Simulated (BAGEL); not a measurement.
# One shape, several levels: doublet C2H4SSi+

Aim: a comparison of 3 runs (UHF/3-21G, ROHF/6-31G*, ROHF/def2-SVP) of doublet C2H4SSi+. 

Program for the calculation: BAGEL 1.2.2.

## (1) The structure to begin with

The species is C2H4SSi+ (8 atoms), meant as a doublet with charge +1. As SMILES of the parent species, `SC1=C[SiH2]1`. The coordinates come from a PBE0-D4/def2-TZVP relaxation. That shape belongs to the parent species and isn't relaxed for this state.

Bond lengths: S1–C2 1.718 Å, C2–C3 1.338 Å, C2–Si4 1.814 Å, C3–Si4 1.798 Å, S1–H5 1.342 Å, C3–H6 1.081 Å, Si4–H7 1.483 Å, Si4–H8 1.483 Å. Some angles: S1–C2–C3 135.6°, S1–C2–Si4 156.7°, C3–C2–Si4 67.6°, C2–C3–Si4 68.9°, C2–Si4–C3 43.5°, C2–S1–H5 97.3°, C2–C3–H6 136.2°, Si4–C3–H6 154.9°, C2–Si4–H7 120.9°, C2–Si4–H8 120.9°.

## (2) A single-point energy at UHF/3-21G (density fitting with qzvpp-jkfit) (run 1)

The input, job.json:

```json
{ "bagel": [

{
  "title": "molecule",
  "basis": "3-21g",
  "df_basis": "qzvpp-jkfit",
  "angstrom": true,
  "geometry": [
    { "atom": "S", "xyz": [   -0.593900,    2.188800,    0.194600 ] },
    { "atom": "C", "xyz": [   -0.070400,    0.552600,    0.194400 ] },
    { "atom": "C", "xyz": [    0.593100,   -0.239600,    1.044100 ] },
    { "atom": "Si", "xyz": [    0.152600,   -1.126000,   -0.456500 ] },
    { "atom": "H", "xyz": [   -1.174900,    2.181300,   -1.014900 ] },
    { "atom": "H", "xyz": [    1.033500,   -0.135100,    2.026300 ] },
    { "atom": "H", "xyz": [    1.135300,   -1.400600,   -1.532900 ] },
    { "atom": "H", "xyz": [   -0.983100,   -2.078400,   -0.510800 ] }
  ]
},
{
  "title": "uhf",
  "charge": 1,
  "nopen": 1
},
{
  "title": "print",
  "file": "orbitals.molden",
  "orbitals": true
}

]}
```

Launch:

```
BAGEL_NUM_THREADS=1 BAGEL job.json > job.out
```

Output:

```text
* using 1 threads per process

  ===============================================================
  ===============================================================

  *** Geometry ***

  { "atom" : "S", "xyz" : [     -1.122308,      4.136233,      0.367741 ] },
  { "atom" : "C", "xyz" : [     -0.133037,      1.044263,      0.367363 ] },
  { "atom" : "C", "xyz" : [      1.120797,     -0.452778,      1.973063 ] },
[... 4 lines of this table left out ...]
  { "atom" : "H", "xyz" : [     -1.857790,     -3.927607,     -0.965272 ] },

  Number of auxiliary basis functions:      478

  Since a DF basis is specified, we compute 2- and 3-index integrals:
    o Being stored without compression. Storage requirement is 0.010 GB

  Number of basis functions:       52
  Number of electrons      :       46

    * METHOD: MOLECULE                             0.15

  *** Open-shell HF ***

  === Nuclear Repulsion ===
   184.5020041875

      * DIIS with orbital gradients will be used.

  === UHF iteration (3-21g) ===
      0       -760.10917131          0.02279319           0.06
      1       -760.17554668          0.00768970           0.06
      2       -760.18319056          0.00370482           0.06
[... 17 lines of this table left out ...]
     20       -760.18747749          0.00000001           0.06
    * SCF iteration converged.

    * S^2 (UHF) is 0.8543

    * Permanent dipole moment:
           (    0.275072,    -0.432651,     0.283125) a.u.

    * METHOD: UHF                                  1.41

    * METHOD: PRINT                                0.01

  ===============================================================
```

It took 1.7 s on 1 thread of Arm Neoverse V2, shared host.

## (3) A single-point energy at ROHF/6-31G(d) (density fitting with qzvpp-jkfit, spherical functions) (run 2)

job.json: that of step 2 with these lines changed.

```diff
@@ -4,3 +4,3 @@
   "title": "molecule",
-  "basis": "3-21g",
+  "basis": "6-31gs.json",
   "df_basis": "qzvpp-jkfit",
@@ -18,12 +18,4 @@
 },
-{
-  "title": "uhf",
-  "charge": 1,
-  "nopen": 1
-},
-{
-  "title": "print",
-  "file": "orbitals.molden",
-  "orbitals": true
-}
+{ "title": "rohf", "charge": 1, "nopen": 1 },
+{ "title": "print", "file": "orbitals.molden", "orbitals": true }
```

The basis set 6-31G* is read from a file made from the Basis Set Exchange's data (not shown).

Launch:

```
BAGEL_NUM_THREADS=1 BAGEL job.json > job.out
```

Output:

```text
* using 1 threads per process

  ===============================================================
  ===============================================================

  *** Geometry ***

  { "atom" : "S", "xyz" : [     -1.122308,      4.136233,      0.367741 ] },
  { "atom" : "C", "xyz" : [     -0.133037,      1.044263,      0.367363 ] },
  { "atom" : "C", "xyz" : [      1.120797,     -0.452778,      1.973063 ] },
[... 4 lines of this table left out ...]
  { "atom" : "H", "xyz" : [     -1.857790,     -3.927607,     -0.965272 ] },

  Number of auxiliary basis functions:      478

  Since a DF basis is specified, we compute 2- and 3-index integrals:
    o Being stored without compression. Storage requirement is 0.020 GB

  Number of basis functions:       72
  Number of electrons      :       46

    * METHOD: MOLECULE                             0.19

  *** Open-shell HF ***

  === Nuclear Repulsion ===
   184.5020041875

      * DIIS with orbital gradients will be used.

  === ROHF iteration (6-31gs.json) ===
      0       -764.00830973          0.02384003           0.10
      1       -764.08884213          0.01061461           0.10
      2       -764.10033833          0.00649467           0.11
[... 25 lines of this table left out ...]
     28       -764.10628948          0.00000001           0.09
    * SCF iteration converged.

    * S^2 (ROHF) is 0.7500

    * Permanent dipole moment:
           (    0.194281,    -0.481938,     0.083022) a.u.

    * METHOD: ROHF                                 2.84

    * METHOD: PRINT                                0.01

  ===============================================================
```

Wall time 3.3 s (1 thread of Arm Neoverse V2, shared host).

## (4) The energy at ROHF/def2-SVP (density fitting with qzvpp-jkfit) (run 3)

The input, hf.json:

```json
{ "bagel" : [

{
  "title" : "molecule",
  "basis" : "svp",
  "df_basis" : "qzvpp-jkfit",
  "angstrom" : true,
  "geometry" : [
    { "atom" : "S", "xyz" : [   -0.593900,    2.188800,    0.194600 ] },
    { "atom" : "C", "xyz" : [   -0.070400,    0.552600,    0.194400 ] },
    { "atom" : "C", "xyz" : [    0.593100,   -0.239600,    1.044100 ] },
    { "atom" : "Si", "xyz" : [    0.152600,   -1.126000,   -0.456500 ] },
    { "atom" : "H", "xyz" : [   -1.174900,    2.181300,   -1.014900 ] },
    { "atom" : "H", "xyz" : [    1.033500,   -0.135100,    2.026300 ] },
    { "atom" : "H", "xyz" : [    1.135300,   -1.400600,   -1.532900 ] },
    { "atom" : "H", "xyz" : [   -0.983100,   -2.078400,   -0.510800 ] }
  ]
},
{ "title" : "rohf", "charge" : 1, "nopen" : 1 },
{ "title" : "print", "file" : "orbitals.molden", "orbitals" : true }

]}
```

Launch:

```
BAGEL_NUM_THREADS=1 BAGEL hf.json > hf.out
```

Output:

```text
* using 1 threads per process

  ===============================================================
  ===============================================================

  *** Geometry ***

  { "atom" : "S", "xyz" : [     -1.122308,      4.136233,      0.367741 ] },
  { "atom" : "C", "xyz" : [     -0.133037,      1.044263,      0.367363 ] },
  { "atom" : "C", "xyz" : [      1.120797,     -0.452778,      1.973063 ] },
[... 4 lines of this table left out ...]
  { "atom" : "H", "xyz" : [     -1.857790,     -3.927607,     -0.965272 ] },

  Number of auxiliary basis functions:      478

  Since a DF basis is specified, we compute 2- and 3-index integrals:
    o Being stored without compression. Storage requirement is 0.027 GB

  Number of basis functions:       84
  Number of electrons      :       46

    * METHOD: MOLECULE                             0.19

  *** Open-shell HF ***

  === Nuclear Repulsion ===
   184.5020041875

      * DIIS with orbital gradients will be used.

  === ROHF iteration (svp) ===
      0       -763.75761983          0.02281345           0.12
      1       -763.84439504          0.01250376           0.12
      2       -763.86041368          0.00772328           0.12
[... 22 lines of this table left out ...]
     25       -763.87083052          0.00000001           0.12
    * SCF iteration converged.

    * S^2 (ROHF) is 0.7500

    * Permanent dipole moment:
           (    0.231566,    -0.514011,     0.139032) a.u.

    * METHOD: ROHF                                 3.20

    * METHOD: PRINT                                0.01

  ===============================================================
```

Run time: 3.6 s. Hardware: 1 thread of Arm Neoverse V2, shared host.

## (5) Overview of the runs

| run | level | energy (Eh) | ⟨S²⟩ | wall time |
| --- | --- | --- | --- | --- |
| 1 | UHF/3-21G (density fitting with qzvpp-jkfit) | -760.187477 | 0.854 | 1.7 s |
| 2 | ROHF/6-31G* (density fitting with qzvpp-jkfit, spherical functions) | -764.106289 | 0.750 | 3.3 s |
| 3 | ROHF/def2-SVP (density fitting with qzvpp-jkfit) | -763.870831 | 0.750 | 3.6 s |

## (6) Results

| quantity | value |
| --- | --- |
| run 3: total energy | -763.87083 Eh |
| run 3: ⟨S²⟩ | 0.750 |

Spin contamination of the reference: run 1 ⟨S²⟩ = 0.85. All runs together took 8.6 s, the longest 3.6 s.
